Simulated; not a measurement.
# MnCuO2: the cost of one run

Computed with an electronic-structure code (DFT PBE+U (U_eff = 3.9 eV on Mn 3d, 4 eV on Cu 3d), scalar-relativistic, plane waves, PAW, unless a step's input says otherwise).

## (1) Starting point

It takes space group C2/m (No. 12, monoclinic). Conventional cell: a = 5.575 Å, b = 2.893 Å, c = 5.875 Å, α = 90.00°, β = 103.97°, γ = 90.00°. Mn (site symmetry 2/m) has 6 O at 1.94 to 2.25 Å as nearest neighbours. Cu (site symmetry 2/m) has 2 O at 1.83 Å as nearest neighbours. O (site symmetry m) is surrounded by 1 Cu at 1.83 Å and 3 Mn at 1.94 to 2.25 Å.

Structure file:

```xyz
4
Lattice="2.7876 -1.4464 0.0000 2.7876 1.4464 0.0000 -1.4182 0.0000 5.7008" Properties=species:S:1:pos:R:3 pbc="T T T"
Mn    0.0000    0.0000    0.0000
Cu    2.0785    0.0000    2.8504
O     2.1545    0.0000    4.6748
O     2.0025    0.0000    1.0260
```

Starting moments: Mn 5.00; Cu 1.00 μB.

## (2) First run, at the start cell

The input, input.yaml:

```yaml
crystal:
  lattice:
    - [2.7876207775, -1.44638316, 0.0]
    - [2.7876207775, 1.44638316, 0.0]
    - [-1.4182248592, 0.0, 5.7007968161]
  atoms:
    - { symbol: Mn, position: [0.0, 0.0, 0.0], spin: 5.0 }
    - { symbol: Cu, position: [0.5, 0.5, 0.5], spin: 1.0 }
    - { symbol: O, position: [0.59503922, 0.59503922, 0.82002781] }
    - { symbol: O, position: [0.40496078, 0.40496078, 0.17997219] }
basis:
  ecutwfc: 420
  ecutrho_ratio: 4
kpoints:
  mp_grid: { grid: [5, 5, 3] }
hamiltonian:
  xc: pbe
  hubbard:
    sites:
      - { species: Mn, l: d, u_eff: 3.9 }
      - { species: Cu, l: d, u_eff: 4.0 }
scf:
  occupations: { method: gaussian, width: 0.05 }
output:
  forces: true
  stress: true
  eigenvalues: true
  populations: true
  hubbard: { sites: [{ species: Mn, l: d }, { species: Cu, l: d }] }
magnetization:
  spin_polarized: true
```

The run is started by

```
> dft run input.yaml --threads 8 --pin off --max-ram 22528MiB --backend cpu --events-out ev --progress --plain --runs-dir out
```

What time and memory should one allow on 8 threads of Arm Neoverse V2, shared host?

About 1.4 s, with a peak of 0.46 GiB.
